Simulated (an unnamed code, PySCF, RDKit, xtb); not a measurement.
**Which structure has the formula SiPH2F3?**

Given the formula SiPH2F3 and nothing else, which arrangement of the atoms is the most stable in the gas at 600 K, and what are its properties?

Plan: many cheap relaxations first (GFN2-xTB), then density-functional screening, relaxation at PBE-D3(BJ)/def2-SVP, vibrations and a final energy. The numbers are computed, not measured.

7 further runs of the same task are left out: 7 set aside as unsound or not needed.

## Step 1: Possible bonding patterns

A program enumerates the bonding patterns with one Lewis structure each (two rings at most, one unusual centre or charged pair), with their diastereomers. O–O, O–halogen and N–halogen bonds and N–N–N chains are not drawn. That gives 6 candidates.

```csv
label,SMILES,spin
c065,FP(F)(F)=[SiH2],singlet
c398,F[SiH2]P(F)F,singlet
c630,F[Si](F)(F)P,singlet
c739,F[SiH]=[PH](F)F,singlet
c752,F[P@H][SiH](F)F,singlet
c756,F[P@H2+][Si-](F)F,singlet
```

Candidates are built by distance geometry, with a force field where one applies, in up to four conformers (letters a to d). 6 starts with atoms placed at random are added, to find patterns that the rules miss.

## Step 2: Cheap relaxation of all starts

All 16 starts are relaxed the same way. One of them, c065a (enumerated, embedded by distance geometry and MMFF94), in full:

File start.xyz:

```xyz
7
c065a
F     -0.897312    -1.817125    -3.215950
F      0.118251    -2.008913    -0.896000
F      1.527895    -1.018131    -2.756796
P      0.076927    -1.134444    -2.160125
Si    -0.716957     0.865286    -1.652624
H     -2.091584     0.881333    -1.085587
H      0.145522     1.664677    -0.671467
```

On the command line:

```bash
xtb start.xyz --gfn 2 --opt
```

Log (excerpt; [...] marks lines left out):

```text
* xtb version 6.7.1
[...]
          :  # basis functions                  34          :
[...]
          :  # electrons                        32          :
[...]
          :  Hamiltonian                  GFN2-xTB          :
[...]
          :  net charge                          0          :
          :  unpaired electrons                  0          :
[...]
   *** convergence criteria satisfied after 12 iterations ***
[...]
   *** GEOMETRY OPTIMIZATION CONVERGED AFTER 15 ITERATIONS ***
[...]
   *** convergence criteria satisfied after 3 iterations ***
[...]
         ::                     SUMMARY                     ::
         :::::::::::::::::::::::::::::::::::::::::::::::::::::
         :: total energy             -19.546420121587 Eh    ::
         :: gradient norm              0.000273178445 Eh/a0 ::
         :: HOMO-LUMO gap              2.272539649168 eV    ::
         ::.................................................::
         :: SCC energy               -19.585779563167 Eh    ::
         :: -> isotropic ES            0.045029837107 Eh    ::
         :: -> anisotropic ES          0.000544825010 Eh    ::
         :: -> anisotropic XC         -0.012876347886 Eh    ::
         :: -> dispersion             -0.004643911219 Eh    ::
         :: repulsion energy           0.039359441580 Eh    ::
         :: add. restraining           0.000000000000 Eh    ::
         :: total charge               0.000000000000 e     ::
         :::::::::::::::::::::::::::::::::::::::::::::::::::::
[...]
        16        2.0000           -0.3727312             -10.1425 (HOMO)
        17                         -0.2892169              -7.8700 (LUMO)
[...]
     #   Z          covCN         q      C6AA      α(0)
     1   9 F        0.741    -0.165    10.890     3.897
     2   9 F        0.740    -0.165    10.889     3.897
     3   9 F        0.741    -0.165    10.886     3.897
     4  15 P        3.128     0.253   149.494    21.964
     5  14 Si       2.733     0.402   179.150    29.395
     6   1 H        0.913    -0.079     4.892     3.460
     7   1 H        0.913    -0.079     4.896     3.461
[...]
     #   Z sym  total        # sym  WBO       # sym  WBO       # sym  WBO
 ---------------------------------------------------------------------------
     1   9 F    1.323 --     4 P    1.241
     2   9 F    1.319 --     4 P    1.167
     3   9 F    1.324 --     4 P    1.241
     4  15 P    4.354 --     3 F    1.241     1 F    1.241     2 F    1.167
                             5 Si   0.639
     5  14 Si   2.605 --     7 H    0.936     6 H    0.935     4 P    0.639
     6   1 H    0.994 --     5 Si   0.935
     7   1 H    0.994 --     5 Si   0.936
 ---------------------------------------------------------------------------
[...]
molecular dipole:
                 x           y           z       tot (Debye)
 q only:       -0.541       1.547       0.151
   full:       -0.449       1.194       0.276       3.317
molecular quadrupole (traceless):
[...]
          | TOTAL ENERGY              -19.546420121587 Eh   |
          | GRADIENT NORM               0.000273178445 Eh/α |
          | HOMO-LUMO GAP               2.272539649168 eV   |
           -------------------------------------------------
[...]
```

## Step 3: Distinct minima at GFN2-xTB

16 of the 16 relaxations converged; 3 ended on a minimum already found. 13 distinct structures remain:

```csv
label,start,SMILES after,spin,energy (kcal/mol),note
c630a,drawn,F[Si](F)(F)P,singlet,0.0,
c752a,drawn,F[P@H][SiH](F)F,singlet,5.0,
c398a,drawn,F[SiH2]P(F)F,singlet,14.0,
c398b,drawn,F[SiH2]P(F)F,singlet,17.8,
c756a,drawn,[F][PH2][Si]([F])[F] ‡,singlet,23.9,
c756b,drawn,[F][PH2][Si]([F])[F] ‡,singlet,29.9,
c739a,drawn and random,[F][SiH][PH]([F])[F] ‡,singlet,35.8,
c212,random,[F][PH][F].[F][SiH] ‡,singlet,52.1,fell apart
c065a,drawn,[F][P]([F])([F])[SiH2] ‡,singlet,56.4,
c668,random,[FH].[F][Si][PH][F] ‡,singlet,74.3,fell apart
c169,random,[FH].[F][Si][PH][F] ‡,singlet,74.8,fell apart
c293,random,[FH].[F][P]([F])[SiH] ‡,singlet,88.9,fell apart
c602,random,[FH].[F][P]([F])[SiH] ‡,singlet,89.1,fell apart
```

‡ marks the bonded skeleton alone, with all bonds drawn single: no Lewis structure was assigned that passes a check against the bond lengths.

## Step 4: Second filter: single points

A choice of the minima (the low ones first, few conformers of a pattern, up to a cap) and the lowest that fell apart get a single point at r2SCAN-D4/def2-SVP on the tight-binding geometry, and one at HF/STO-3G for comparison. The lowest singlets are also tried as triplets at the same geometry (label ending in t). The first, c630a:

File input.yaml:

```yaml
crystal:
  periodic: [false, false, false]
  atoms:
    - symbol: F
      position_ang: [-0.928199, -1.679119, -3.216209]
    - symbol: F
      position_ang: [-0.120232, -2.015422, -0.894548]
    - symbol: F
      position_ang: [1.445741, -1.154575, -2.615960]
    - symbol: P
      position_ang: [-0.587322, 1.145952, -1.809469]
    - symbol: Si
      position_ang: [-0.044703, -0.977236, -2.100216]
    - symbol: H
      position_ang: [-1.760646, 0.869554, -1.117688]
    - symbol: H
      position_ang: [0.156701, 1.295507, -0.645112]
basis:
  gaussian:
    orbitals: def2-SVP
output: {orbitals: {seedname: orbitals}}
hamiltonian:
  xc: {name: r2SCAN}
  dispersion: d4
scf:
  lower_state_search: off
```

On the command line:

```bash
dft run input.yaml --threads 1 --pin off --max-ram 2610MiB --events-out events.jsonl --progress --plain --runs-dir runs
```

Log (excerpt; [...] marks lines left out):

```text
Warning: RAYON_NUM_THREADS=1 ignored (pool sized by the plan → 1); use --threads N
Functional definition: r2SCAN
  name "r2SCAN"
[...]
963 factors; their error is unknown
[...]
mean field -25337.94365900 eV, -931.1522547931 hartree, gradient 7.7e-7 eV, S^2 0.000000; 0 other end points of the search recorded, 0 dependent functions left out
reference -25337.94366692 eV, -931.1522550844 hartree; 29, 29 occupied and 59, 59 virtual orbitals, 963 factors
Total energy: -25337.98123460 eV, -931.1536356711 hartree
Checks for a lower state left out: stability, starts, cluster_reference, orbital_swaps, neighbouring_geometries, increment
```

It took 1.8 s on 1 thread of Intel Xeon 6975P-C (Granite Rapids), shared host.

Relative energies in kcal/mol, each column from its lowest structure that stays in one piece:

```csv
label,SMILES,spin,GFN2-xTB,HF/STO-3G,r2SCAN-D4/def2-SVP
c630a,F[Si](F)(F)P,singlet,0.0,0.0,0.0
c752a,F[P@H][SiH](F)F,singlet,5.0,28.6,44.6
c398b,F[SiH2]P(F)F,singlet,17.8,40.6,70.1
c398a,F[SiH2]P(F)F,singlet,14.0,40.2,70.1
c756b,[F][PH2][Si]([F])[F] ‡,singlet,29.9,69.0,73.3
c756a,[F][PH2][Si]([F])[F] ‡,singlet,23.9,69.8,77.7
c212,[F][PH][F].[F][SiH] ‡,singlet,52.1,96.2,115.7
c752at,F[P@H][SiH](F)F,triplet,–,–,130.1
c630at,F[Si](F)(F)P,triplet,–,–,140.2
c398bt,F[SiH2]P(F)F,triplet,–,–,154.8
```

‡ marks the bonded skeleton alone, with all bonds drawn single: no Lewis structure was assigned that passes a check against the bond lengths.

## Step 5: Refinement at PBE-D3(BJ)/def2-SVP

3 candidates are relaxed at PBE-D3(BJ)/def2-SVP (chosen among the lowest in one piece). The first, c630a:

Changes to input.yaml since step 4:

```diff
@@ -18,9 +18,5 @@
 basis:
-  gaussian:
-    orbitals: def2-SVP
-output: {orbitals: {seedname: orbitals}}
-hamiltonian:
-  xc: {name: r2SCAN}
-  dispersion: d4
-scf:
-  lower_state_search: off
+  gaussian: {orbitals: def2-SVP}
+hamiltonian: {xc: pbe, dispersion: d3bj}
+scf: {lower_state_search: "off"}
+relax: {f_tol: 0.003}
```

On the command line:

```bash
dft run input.yaml --threads 1 --pin off --max-ram 2610MiB --events-out events.jsonl --progress --plain --runs-dir runs
```

Log (excerpt; [...] marks lines left out):

```text
Warning: RAYON_NUM_THREADS=1 ignored (pool sized by the plan → 1); use --threads N
[...]
Functional definition: PBE
  name "PBE"
[...]
963 factors; their error is unknown
[...]
mean field -25326.43944494 eV, -930.7294827243 hartree, gradient 1.0e-6 eV, S^2 0.000000; 0 other end points of the search recorded, 0 dependent functions left out
[...]
reference -25326.43947297 eV, -930.7294837544 hartree; 29, 29 occupied and 59, 59 virtual orbitals, 963 factors
relax step   1: F+E_penalty+E_count = -25326.58223771 eV  Δ(F+E_penalty+E_count) = +0.000e0 eV  max|allowed force component| = 1.415e0 eV/Å  Δτ_max = 0.0000 Å  (15 SCF iters, accepted)
[...]
relax step   6: F+E_penalty+E_count = -25326.79368525 eV  Δ(F+E_penalty+E_count) = -2.547e-5 eV  max|allowed force component| = 3.898e-3 eV/Å  Δτ_max = 0.0014 Å  (12 SCF iters, accepted)
[...]
relax step   7: F+E_penalty+E_count = -25326.79369012 eV  Δ(F+E_penalty+E_count) = -4.875e-6 eV  max|allowed force component| = 2.152e-3 eV/Å  Δτ_max = 0.0008 Å  (12 SCF iters, accepted)
Total energy: -25326.79371736 eV, -930.7425019955 hartree
Atom 0 at    -0.981843    -1.662551    -3.255590 Å, force    -0.000506    -0.000075     0.000055 eV/Å
Atom 1 at    -0.168141    -1.903939    -0.794821 Å, force     0.000316    -0.001447     0.000324 eV/Å
Atom 2 at     1.499381    -1.114300    -2.631213 Å, force     0.000249    -0.000054     0.000165 eV/Å
Atom 3 at    -0.583070     1.163679    -1.837635 Å, force     0.000302    -0.001967     0.000787 eV/Å
Atom 4 at    -0.035005    -0.988432    -2.127209 Å, force     0.000420     0.000629    -0.001273 eV/Å
Atom 5 at    -1.773319     0.776637    -1.122288 Å, force    -0.002152     0.001044    -0.000571 eV/Å
Atom 6 at     0.203336     1.213568    -0.630447 Å, force     0.001370     0.001869     0.000513 eV/Å
Dipole moment:    -0.121639     0.308907     0.213780 e Å
Checks for a lower state left out: stability, starts, cluster_reference, orbital_swaps, neighbouring_geometries, increment
```

Run time: 9.3 s. Hardware: 1 thread of Intel Xeon 6975P-C (Granite Rapids), shared host.

Energy change by step (eV): 0.0000, -0.1664, -0.1897, -0.2071, -0.2114, -0.2114, -0.2115.

After the run. Bond lengths: F1–Si5 1.620 Å, F2–Si5 1.622 Å, F3–Si5 1.620 Å, P4–Si5 2.240 Å, P4–H6 1.442 Å, P4–H7 1.442 Å. Angles: F1–Si5–F2 106.8°, F1–Si5–F3 107.7°, F1–Si5–P4 110.3°, F2–Si5–F3 106.8°, F2–Si5–P4 114.6°, F3–Si5–P4 110.3°, Si5–P4–H6 90.5°, Si5–P4–H7 90.5°, H6–P4–H7 92.5°.

## Step 6: Ranking at PBE-D3(BJ)/def2-SVP

```csv
label,spin,r2SCAN-D4/def2-SVP (kcal/mol),"PBE-D3(BJ)/def2-SVP, relaxed (kcal/mol)",time
c630a,singlet,0.0,0.0,9.3 s
c752a,singlet,44.6,41.0,13 s
c398b,singlet,70.1,65.3,9 s
```

c630a: Bond lengths: F1–Si5 1.620 Å, F2–Si5 1.622 Å, F3–Si5 1.620 Å, P4–Si5 2.240 Å, P4–H6 1.442 Å, P4–H7 1.442 Å. Angles: F1–Si5–F2 106.8°, F1–Si5–F3 107.7°, F1–Si5–P4 110.3°, F2–Si5–F3 106.8°, F2–Si5–P4 114.6°, F3–Si5–P4 110.3°, Si5–P4–H6 90.5°, Si5–P4–H7 90.5°, H6–P4–H7 92.5°.

c752a: Bond lengths: F1–P4 1.659 Å, F2–Si5 1.629 Å, F3–Si5 1.632 Å, P4–Si5 2.283 Å, P4–H6 1.453 Å, Si5–H7 1.496 Å. Angles: F1–P4–Si5 94.5°, F2–Si5–F3 107.5°, F2–Si5–P4 109.0°, F3–Si5–P4 107.6°, F1–P4–H6 98.4°, Si5–P4–H6 89.1°, F2–Si5–H7 107.7°, F3–Si5–H7 109.7°, P4–Si5–H7 115.0°.

c398b: Bond lengths: F2–P4 1.644 Å, F3–P4 1.644 Å, F1–Si5 1.638 Å, P4–Si5 2.325 Å, Si5–H6 1.503 Å, Si5–H7 1.503 Å. Angles: F2–P4–F3 99.8°, F2–P4–Si5 94.7°, F3–P4–Si5 94.7°, F1–Si5–P4 110.7°, F1–Si5–H6 108.8°, F1–Si5–H7 108.8°, P4–Si5–H6 108.7°, P4–Si5–H7 108.8°, H6–Si5–H7 111.0°.

## Step 7: Are they minima? Harmonic frequencies

The lowest few in one piece go on as finalists. Harmonic vibrations at PBE-D3(BJ)/def2-SVP test each finalist and give the zero-point energy and the thermal terms. The first, c630a:

File input.yaml:

```yaml
crystal:
  periodic: [false, false, false]
  atoms:
    - {symbol: F, position_ang: [-0.981843, -1.662551, -3.255590]}
    - {symbol: F, position_ang: [-0.168141, -1.903939, -0.794821]}
    - {symbol: F, position_ang: [1.499381, -1.114300, -2.631213]}
    - {symbol: P, position_ang: [-0.583070, 1.163679, -1.837635]}
    - {symbol: Si, position_ang: [-0.035005, -0.988432, -2.127209]}
    - {symbol: H, position_ang: [-1.773319, 0.776637, -1.122288]}
    - {symbol: H, position_ang: [0.203336, 1.213568, -0.630447]}
basis:
  gaussian:
    orbitals: def2-SVP
hamiltonian:
  xc: {name: PBE}
  dispersion: d3bj
scf:
  lower_state_search: "off"
phonons: {}
```

On the command line:

```bash
dft run input.yaml --threads 1 --pin off --max-ram 2610MiB --events-out events.jsonl --progress --plain --runs-dir runs
```

Log (excerpt; [...] marks lines left out):

```text
Warning: RAYON_NUM_THREADS=1 ignored (pool sized by the plan → 1); use --threads N
[... 2 set-up lines as earlier in the session ...]
[...]
963 factors; their error is unknown
[...]
mean field -25326.65038934 eV, -930.7372347879 hartree, gradient 2.2e-6 eV, S^2 0.000000; 0 other end points of the search recorded, 0 dependent functions left out
[...]
reference -25326.65041665 eV, -930.7372357915 hartree; 29, 29 occupied and 59, 59 virtual orbitals, 963 factors
[...]
963 factors; their error is unknown
mean field -25326.65033973 eV, -930.7372329650 hartree, gradient 1.4e-6 eV, S^2 0.000000; 0 other end points of the search recorded, 0 dependent functions left out
[...]
reference -25326.65036705 eV, -930.7372339687 hartree; 29, 29 occupied and 59, 59 virtual orbitals, 963 factors
[...]
963 factors; their error is unknown
[...]
Total energy: -25326.79371665 eV, -930.7425019694 hartree
Atom 0 at    -0.981843    -1.662551    -3.255590 Å, force    -0.000462    -0.000071     0.000062 eV/Å
Atom 1 at    -0.168141    -1.903939    -0.794821 Å, force     0.000310    -0.001382     0.000352 eV/Å
Atom 2 at     1.499381    -1.114300    -2.631213 Å, force     0.000273    -0.000071     0.000153 eV/Å
Atom 3 at    -0.583070     1.163679    -1.837635 Å, force     0.000300    -0.001992     0.000808 eV/Å
Atom 4 at    -0.035005    -0.988432    -2.127209 Å, force     0.000358     0.000596    -0.001356 eV/Å
Atom 5 at    -1.773319     0.776637    -1.122288 Å, force    -0.002152     0.001045    -0.000555 eV/Å
Atom 6 at     0.203336     1.213568    -0.630447 Å, force     0.001373     0.001875     0.000536 eV/Å
Dipole moment:    -0.121638     0.308907     0.213779 e Å
Vibrations: 92.14 157.85 159.41 291.83 292.52 296.45 481.64 634.80 686.61 823.51 944.53 954.89 1044.16 2318.70 2335.14 cm⁻¹, zero-point energy 0.713788 eV
Checks for a lower state left out: stability, starts, cluster_reference, orbital_swaps, neighbouring_geometries, increment
```

It took 39 s on 1 thread of Intel Xeon 6975P-C (Granite Rapids), shared host.

## Step 8: Thermal terms of the finalists

At 600 K and 1 atm, ideal gas, rigid rotor and harmonic oscillator:

```csv
label,SMILES,spin,point group,lowest mode (cm⁻¹),zero-point (kcal/mol),G − E (kcal/mol)
c630a,F[Si](F)(F)P,singlet,Cs,92,16.5,-31.3
c752a,F[P@H][SiH](F)F,singlet,C1,54,16.4,-32.9
c398b,F[SiH2]P(F)F,singlet,Cs,52,15.8,-32.9
```

Chiral structures get −RT ln 2 for their mirror image.

## Step 9: Last filter: a higher level

Each finalist gets a single point at CCSD(T)/def2-SVP + MP2/def2-TZVPP - MP2/def2-SVP.

c630a, CCSD(T)/def2-SVP:

File input.yaml:

```yaml
crystal:
  periodic: [false, false, false]
  atoms:
    - symbol: F
      position_ang: [-0.981843, -1.662551, -3.255590]
    - symbol: F
      position_ang: [-0.168141, -1.903939, -0.794821]
    - symbol: F
      position_ang: [1.499381, -1.114300, -2.631213]
    - symbol: P
      position_ang: [-0.583070, 1.163679, -1.837635]
    - symbol: Si
      position_ang: [-0.035005, -0.988432, -2.127209]
    - symbol: H
      position_ang: [-1.773319, 0.776637, -1.122288]
    - symbol: H
      position_ang: [0.203336, 1.213568, -0.630447]
basis:
  gaussian: {orbitals: def2-SVP}
correlation: {method: ccsd_t, frozen_orbitals: {P: 5, H: 0, Si: 5, F: 1}}
```

On the command line:

```bash
dft run input.yaml --threads 1 --pin off --max-ram 2610MiB --events-out events.jsonl --progress --plain --runs-dir runs
```

Log (excerpt; [...] marks lines left out):

```text
Warning: RAYON_NUM_THREADS=1 ignored (pool sized by the plan → 1); use --threads N
Functional definition: HF
  name "HF"
[...]
814 factors; integrals over basis functions are off by at most 8.7e-4 eV
[...]
mean field -25276.69831847 eV, -928.9015300424 hartree, gradient 2.7e-6 eV, S^2 0.000000; 0 other end points of the search recorded, 0 dependent functions left out
13 core orbitals not correlated: weight in the atoms' cores, before any rotation towards them, 1.000 or more for the frozen orbitals, at most 0.000 for the correlated occupied ones
reference -25276.69831847 eV, -928.9015300424 hartree; 16, 16 occupied and 59, 59 virtual orbitals, 814 factors
second order -20.87223165 eV of doubles, -0.00000000 eV of singles
cycle   1  -21.08726217 eV  change   -2.2e-1 eV  update   1.1e-1
[...]
cycle   9  -21.66747122 eV  change   -2.6e-5 eV  update   1.6e-5
perturbative correction -0.40128212 eV, -0.0147468460 hartree
Total energy: -25298.76707182 eV, -929.7125417690 hartree
```

Wall time 6.3 s (1 thread of Intel Xeon 6975P-C (Granite Rapids), shared host).

## Step 10: c630a at MP2/def2-TZVPP

File input.yaml:

```yaml
crystal:
  periodic: [false, false, false]
  atoms:
    - {symbol: F, position_ang: [-0.981843, -1.662551, -3.255590]}
    - {symbol: F, position_ang: [-0.168141, -1.903939, -0.794821]}
    - {symbol: F, position_ang: [1.499381, -1.114300, -2.631213]}
    - {symbol: P, position_ang: [-0.583070, 1.163679, -1.837635]}
    - {symbol: Si, position_ang: [-0.035005, -0.988432, -2.127209]}
    - {symbol: H, position_ang: [-1.773319, 0.776637, -1.122288]}
    - {symbol: H, position_ang: [0.203336, 1.213568, -0.630447]}
basis:
  gaussian:
    orbitals: def2-TZVPP
correlation:
  method: mp2
  frozen_orbitals: {P: 5, H: 0, Si: 5, F: 1}
```

On the command line:

```bash
dft run input.yaml --threads 1 --pin off --max-ram 2610MiB --events-out events.jsonl --progress --plain --runs-dir runs
```

Log:

```text
Warning: RAYON_NUM_THREADS=1 ignored (pool sized by the plan → 1); use --threads N
[... 2 set-up lines as earlier in the session ...]
  exchange = exact_x
  correlation = 0
1269 factors; integrals over basis functions are off by at most 7.4e-4 eV
mean field evaluation 1: about -25289.9313 eV, gradient 4.3e1 eV
mean field evaluation 2: about -25290.2008 eV, gradient 4.4e1 eV
mean field evaluation 4: about -25293.6697 eV, gradient 2.8e0 eV
mean field evaluation 8: about -25293.7435 eV, gradient 1.9e-1 eV
mean field evaluation 16: about -25293.7438 eV, gradient 2.6e-6 eV
mean field -25293.74383903 eV, -929.5279413691 hartree, gradient 2.6e-6 eV, S^2 0.000000; 0 other end points of the search recorded, 0 dependent functions left out
13 core orbitals not correlated: weight in the atoms' cores, before any rotation towards them, 1.000 or more for the frozen orbitals, at most 0.000 for the correlated occupied ones
reference -25293.74383903 eV, -929.5279413691 hartree; 16, 16 occupied and 176, 176 virtual orbitals, 1269 factors
second order -27.71333669 eV of doubles, -0.00000000 eV of singles
Total energy: -25321.45717572 eV, -930.5463877075 hartree
```

It took 5.1 s on 1 thread of Intel Xeon 6975P-C (Granite Rapids), shared host.

## Step 11: c752a at CCSD(T)/def2-SVP

File input.yaml:

```yaml
basis:
  gaussian:
    orbitals: def2-SVP
crystal:
  periodic: [false, false, false]
  atoms:
    - symbol: F
      position_ang: [1.771881, -2.864778, -0.256159]
    - symbol: F
      position_ang: [2.651032, 0.629440, -0.409065]
    - symbol: F
      position_ang: [0.228585, 0.994155, -1.366413]
    - symbol: P
      position_ang: [1.255007, -2.009430, -1.580487]
    - symbol: Si
      position_ang: [1.155831, -0.012933, -0.478475]
    - symbol: H
      position_ang: [-0.176806, -2.163332, -1.385548]
    - symbol: H
      position_ang: [0.626089, -0.086627, 0.918445]
correlation:
  method: ccsd_t
  frozen_orbitals: {P: 5, H: 0, Si: 5, F: 1}
```

On the command line:

```bash
dft run input.yaml --threads 1 --pin off --max-ram 2610MiB --events-out events.jsonl --progress --plain --runs-dir runs
```

Log (excerpt; [...] marks lines left out):

```text
Warning: RAYON_NUM_THREADS=1 ignored (pool sized by the plan → 1); use --threads N
[... 2 set-up lines as earlier in the session ...]
[...]
813 factors; integrals over basis functions are off by at most 1.2e-3 eV
[...]
mean field -25274.86711325 eV, -928.8342344917 hartree, gradient 9.9e-7 eV, S^2 0.000000; 0 other end points of the search recorded, 0 dependent functions left out
13 core orbitals not correlated: weight in the atoms' cores, before any rotation towards them, 1.000 or more for the frozen orbitals, at most 0.000 for the correlated occupied ones
reference -25274.86711325 eV, -928.8342344917 hartree; 16, 16 occupied and 59, 59 virtual orbitals, 813 factors
second order -20.70622564 eV of doubles, -0.00000000 eV of singles
cycle   1  -20.95815944 eV  change   -2.5e-1 eV  update   1.1e-1
[...]
cycle  10  -21.58223550 eV  change   -1.8e-5 eV  update   9.2e-6
perturbative correction -0.40222003 eV, -0.0147813133 hartree
Total energy: -25296.85156878 eV, -929.6421483307 hartree
```

Run time: 5.4 s. Hardware: 1 thread of Intel Xeon 6975P-C (Granite Rapids), shared host.

[end of part 1 of 2]
